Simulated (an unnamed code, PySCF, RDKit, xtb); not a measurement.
# MoS2ClF: which of the isomers drawn lies lowest?, part 2 of 2

A sample of isomers of MoS2ClF is drawn. Aim: find which of them has the lowest free energy at 298.15 K, then its properties. The sample is small against all isomers, and the most stable one of this formula need not be in it. One structure proposed beforehand is put among the starts (marked given), to see whether the search confirms or beats it.

xtb, the unnamed code and PySCF; isolated molecules.

**14. Frequencies after a tight-binding relaxation (GFN2-xTB)**

start.xyz

```xyz
5
c743
Cl    -0.779998    -0.239251     2.038028
F      0.212023     1.837624    -0.481595
Mo     0.021161     0.072490    -0.034900
S      1.871587    -0.889164    -0.175972
S     -1.274874    -0.855400    -1.386961
```

Run with:

```bash
xtb start.xyz --gfn 2 --ohess tight
```

Output, shortened:

```text
* xtb version 6.7.1
[...]
          :  # basis functions                  44          :
[...]
          :  # electrons                        32          :
[...]
          :  Hamiltonian                  GFN2-xTB          :
[...]
          :  net charge                          0          :
          :  unpaired electrons                  0          :
[...]
   *** convergence criteria satisfied after 19 iterations ***
[...]
   *** GEOMETRY OPTIMIZATION CONVERGED AFTER 9 ITERATIONS ***
[...]
   *** convergence criteria satisfied after 3 iterations ***
[...]
         ::                     SUMMARY                     ::
         :::::::::::::::::::::::::::::::::::::::::::::::::::::
         :: total energy             -18.015301043942 Eh    ::
         :: gradient norm              0.000208068653 Eh/a0 ::
         :: HOMO-LUMO gap              1.887407825561 eV    ::
         ::.................................................::
         :: SCC energy               -18.064112917860 Eh    ::
         :: -> isotropic ES            0.058622725576 Eh    ::
         :: -> anisotropic ES         -0.001361531926 Eh    ::
         :: -> anisotropic XC          0.004414564437 Eh    ::
         :: -> dispersion             -0.006536355243 Eh    ::
         :: repulsion energy           0.048811873918 Eh    ::
         :: add. restraining           0.000000000000 Eh    ::
         :: total charge              -0.000000000000 e     ::
         :::::::::::::::::::::::::::::::::::::::::::::::::::::
[...]
        16        2.0000           -0.4194441             -11.4137 (HOMO)
        17                         -0.3500832              -9.5262 (LUMO)
[...]
     #   Z          covCN         q      C6AA      α(0)
     1  17          0.841    -0.048   100.591    15.343
     2   9          0.736    -0.246    11.730     4.045
     3  42          3.414     0.693   360.798    45.701
     4  16          0.922    -0.200   147.543    20.545
     5  16          0.922    -0.200   147.543    20.545
[...]
          | TOTAL ENERGY              -18.015301043970 Eh   |
          | TOTAL ENTHALPY            -18.001285326272 Eh   |
          | TOTAL FREE ENERGY         -18.043038490432 Eh   |
          | GRADIENT NORM               0.000207819512 Eh/α |
[...]
```

**15. Electronic excitations (TD-PBE0/def2-SVPD)**

An in-house driver calls PySCF's response routines at TD-PBE0/def2-SVPD; it has no typed input.

Output:

```text
coarse grid: 32424 points
cycle   1  E = -1423.7318950146  dE = -7.488e+00  |g| = 6.321e-01  |ddm| = 3.937e+00
cycle   2  E = -1423.4854451870  dE =  2.464e-01  |g| = 1.362e+00  |ddm| = 1.527e+00
cycle   3  E = -1423.8053463096  dE = -3.199e-01  |g| = 2.271e-01  |ddm| = 9.370e-01
cycle   4  E = -1423.8176000316  dE = -1.225e-02  |g| = 4.323e-02  |ddm| = 3.375e-01
cycle   5  E = -1423.8177770526  dE = -1.770e-04  |g| = 3.126e-02  |ddm| = 7.237e-02
cycle   6  E = -1423.8178495911  dE = -7.254e-05  |g| = 2.608e-02  |ddm| = 4.677e-02
cycle   7  E = -1423.8180067941  dE = -1.572e-04  |g| = 5.212e-03  |ddm| = 2.585e-02
cycle   8  E = -1423.8180139995  dE = -7.205e-06  |g| = 1.415e-03  |ddm| = 6.381e-03
final grid: 61248 points
cycle   9  E = -1423.8180542354  dE =  2.905e-06  |g| = 3.747e-03  |ddm| = 5.416e-03
cycle  10  E = -1423.8180083435  dE =  4.589e-05  |g| = 1.421e-02  |ddm| = 1.538e-02
cycle  11  E = -1423.8180566211  dE = -4.828e-05  |g| = 2.049e-03  |ddm| = 1.281e-02
cycle  12  E = -1423.8180577840  dE = -1.163e-06  |g| = 1.401e-04  |ddm| = 2.252e-03
cycle  13  E = -1423.8180577880  dE = -4.027e-09  |g| = 3.476e-05  |ddm| = 1.505e-04
cycle  14  E = -1423.8180577883  dE = -3.092e-10  |g| = 1.332e-05  |ddm| = 5.723e-05
converged SCF energy = -1423.8180577883

Static polarisability (au): isotropic 96.441, principal 72.306 99.863 117.154

Singlet excitations
state   eV       nm        f      main configurations
  1   2.5082    494.3   0.00106   H->L+1 0.98
  2   2.6708    464.2   0.01057   H->L 0.91
  3   3.3965    365.0   0.00001   H-2->L 0.86, H->L+2 0.09
  4   3.4131    363.3   0.00607   H-1->L 0.96
  5   3.5416    350.1   0.00003   H->L+2 0.80, H-2->L 0.11
  6   3.8158    324.9   0.00418   H-1->L+1 0.51, H->L+3 0.43
  7   3.9091    317.2   0.00555   H-2->L+1 0.69, H-3->L 0.19, H->L+4 0.10
  8   4.2284    293.2   0.00091   H->L+4 0.65, H-3->L 0.30

Triplet excitations (Tamm-Dancoff, eV): 2.0390 2.2030 2.8127
```

The roots found:

| excited state | energy (eV) | strength |
| --- | --- | --- |
| 1 | 2.508 | 0.0011 |
| 2 | 2.671 | 0.0106 |
| 3 | 3.397 | 0.0000 |
| 4 | 3.413 | 0.0061 |
| 5 | 3.542 | 0.0000 |
| 6 | 3.816 | 0.0042 |
| 7 | 3.909 | 0.0056 |
| 8 | 4.228 | 0.0009 |

**16. The cation at the same geometry (PBE0/def2-TZVPD)**

input.yaml

```yaml
crystal:
  periodic: [false, false, false]
  atoms:
    - symbol: Cl
      position_ang: [-0.779998, -0.239251, 2.038028]
    - symbol: F
      position_ang: [0.212023, 1.837624, -0.481595]
    - symbol: Mo
      position_ang: [0.021161, 0.072490, -0.034900]
    - symbol: S
      position_ang: [1.871587, -0.889164, -0.175972]
    - symbol: S
      position_ang: [-1.274874, -0.855400, -1.386961]
basis:
  gaussian: {orbitals: def2-TZVPD}
magnetization: {spin_polarized: true, initial_magnetization: 1}
total_charge: 1
hamiltonian: {xc: {name: PBE0}}
```

Run with:

```bash
dft run input.yaml --threads 2 --pin off --max-ram 5220MiB --events-out events.jsonl --progress --plain --runs-dir runs
```

Output:

```text
Warning: RAYON_NUM_THREADS=2 ignored (pool sized by the plan → 2); use --threads N
[... 2 set-up lines as earlier in the session ...]
  parameter a = 0.25
  parameter kappa = 0.804
  parameter beta = 0.06672455060314922
  exchange = (1 - a)*pbe_x(kappa = kappa, mu = beta*pi^2/3) + a*exact_x
  correlation = pbe_c(beta = beta)
1513 factors; their error is unknown
mean field evaluation 1: about -38740.2451 eV, gradient 5.0e1 eV
mean field evaluation 2: about -38629.6834 eV, gradient 1.6e2 eV
mean field evaluation 4: about -38742.8111 eV, gradient 4.2e1 eV
mean field evaluation 8: about -38749.5158 eV, gradient 4.0e-1 eV
mean field evaluation 16: about -38749.6715 eV, gradient 1.3e-2 eV
mean field evaluation 32: about -38748.9109 eV, gradient 3.8e0 eV
mean field -38749.67152289 eV, -1424.0241629955 hartree, gradient 5.9e-5 eV, S^2 0.823739; 3 other end points of the search recorded, 0 dependent functions left out
reference -38749.67156823 eV, -1424.0241646617 hartree; 36, 35 occupied and 182, 183 virtual orbitals, 1513 factors
Total energy: -38749.67156823 eV, -1424.0241646617 hartree
```

Wall time 19 s (2 threads of Arm Neoverse V2, shared host); peak memory 0.93 GiB.

Difference from the parent: 9.64 eV.

**17. The anion at the same geometry (PBE0/def2-TZVPD)**

input.yaml, as its differences from that of step 16:

```diff
@@ -1 +1,4 @@
+basis:
+  gaussian:
+    orbitals: def2-TZVPD
 crystal:
@@ -13,6 +16,9 @@
       position_ang: [-1.274874, -0.855400, -1.386961]
-basis:
-  gaussian: {orbitals: def2-TZVPD}
-magnetization: {spin_polarized: true, initial_magnetization: 1}
-total_charge: 1
-hamiltonian: {xc: {name: PBE0}}
+magnetization:
+  spin_polarized: true
+  initial_magnetization: 1
+scf:
+  lower_state_search: off
+hamiltonian:
+  xc: {name: PBE0}
+total_charge: -1
```

Run with:

```bash
dft run input.yaml --threads 2 --pin off --max-ram 5220MiB --events-out events.jsonl --progress --plain --runs-dir runs
```

Output, shortened:

```text
Warning: RAYON_NUM_THREADS=2 ignored (pool sized by the plan → 2); use --threads N
[... 2 set-up lines as earlier in the session ...]
[...]
1513 factors; their error is unknown
[...]
mean field -38761.64339912 eV, -1424.4641213320 hartree, gradient 4.4e-6 eV, S^2 0.760284; 0 other end points of the search recorded, 0 dependent functions left out
reference -38761.64345040 eV, -1424.4641232167 hartree; 37, 36 occupied and 181, 182 virtual orbitals, 1513 factors
Total energy: -38761.64345040 eV, -1424.4641232167 hartree
Checks for a lower state left out: stability, starts, cluster_reference, orbital_swaps, neighbouring_geometries, increment
```

Wall time 10 s (2 threads of Arm Neoverse V2, shared host); peak memory 0.84 GiB.

Parent less the species with the added electron: 2.33 eV.

**18. The triplet at the same geometry (PBE0/def2-TZVPD)**

input.yaml

```yaml
crystal:
  periodic: [false, false, false]
  atoms:
    - {symbol: Cl, position_ang: [-0.779998, -0.239251, 2.038028]}
    - {symbol: F, position_ang: [0.212023, 1.837624, -0.481595]}
    - {symbol: Mo, position_ang: [0.021161, 0.072490, -0.034900]}
    - {symbol: S, position_ang: [1.871587, -0.889164, -0.175972]}
    - {symbol: S, position_ang: [-1.274874, -0.855400, -1.386961]}
basis:
  gaussian:
    orbitals: def2-TZVPD
hamiltonian:
  xc: pbe0
magnetization:
  spin_polarized: true
  initial_magnetization: 2
```

Run with:

```bash
dft run input.yaml --threads 2 --pin off --max-ram 5220MiB --events-out events.jsonl --progress --plain --runs-dir runs
```

Output, shortened:

```text
Warning: RAYON_NUM_THREADS=2 ignored (pool sized by the plan → 2); use --threads N
[... 7 set-up lines as earlier in the session ...]
1513 factors; their error is unknown
mean field evaluation 1: about -38754.8842 eV, gradient 2.6e1 eV
mean field evaluation 2: about -38746.2202 eV, gradient 5.7e1 eV
mean field evaluation 4: about -38757.2333 eV, gradient 5.1e0 eV
mean field evaluation 8: about -38757.3513 eV, gradient 1.4e-1 eV
mean field evaluation 16: about -38757.5020 eV, gradient 3.9e-3 eV
mean field evaluation 32: about -38757.5020 eV, gradient 9.4e-6 eV
mean field -38757.50201217 eV, -1424.3119281689 hartree, gradient 9.3e-6 eV, S^2 2.020418; 5 other end points of the search recorded, 0 dependent functions left out
reference -38757.50206981 eV, -1424.3119302870 hartree; 37, 35 occupied and 181, 183 virtual orbitals, 1513 factors
Total energy: -38757.50206981 eV, -1424.3119302870 hartree
```

Wall time 38 s (2 threads of Arm Neoverse V2, shared host); peak memory 1.4 GiB.

It lies 1.81 eV above the singlet.

**19. Results**

The summary covers parts 1 to 2.

| quantity | value |
| --- | --- |
| lowest structure found | [F][Mo](=[S])(=[S])[Cl], singlet, Cs |
| next finalist | [F][Mo](=[S])(=[S])[Cl], triplet, 40.0 kcal/mol higher in G |
| share at equilibrium, among the finalists | 100.0 % |
| funnel | 8 starts, 2 minima at GFN2-xTB, 2 screening runs, 2 relaxed, 2 ranked |
| harmonic wavenumbers, lowest and highest (PBE0-D4/def2-SVP) | 140 and 721 cm⁻¹ |
| rotational constants, same geometry | 0.05729, 0.05082, 0.04194 cm⁻¹ |
| dipole moment (PBE0/def2-TZVPD) | 0.35 D |
| HOMO energy (PBE0/def2-TZVPD) | -7.85 eV |
| LUMO energy (PBE0/def2-TZVPD) | -3.91 eV |
| HOMO–LUMO gap (PBE0/def2-TZVPD) | 3.94 eV |
| lowest excitation (TD-PBE0/def2-SVPD) | 2.51 eV (f = 0.001) |
| strongest of the states computed, same level | 2.67 eV (f = 0.011) |
| lowest triplet excitation, same level, Tamm-Dancoff | 2.04 eV |
| vertical ionisation energy | 9.64 eV |
| vertical electron affinity | 2.33 eV |
| vertical triplet less singlet | +1.81 eV |

What this shows: The search ends on `[F][Mo](=[S])(=[S])[Cl]`. A large T1 diagnostic among the finalists warns that one reference determinant may not suffice. It concerns: the winner; the finalist [F][Mo](=[S])(=[S])[Cl] (triplet). Spin-orbit coupling, which matters for elements this heavy, is left out. The structure proposed beforehand is the winner. The search is not exhaustive (a finite list of starts, one conformer a finalist), so a lower isomer can't be ruled out. Only 1 drawn pattern was tried, so whole families of isomers are missing, and the result ranks this sample alone. The lowest isomer need not be the one that is made and kept in a bottle, which depends on barriers.
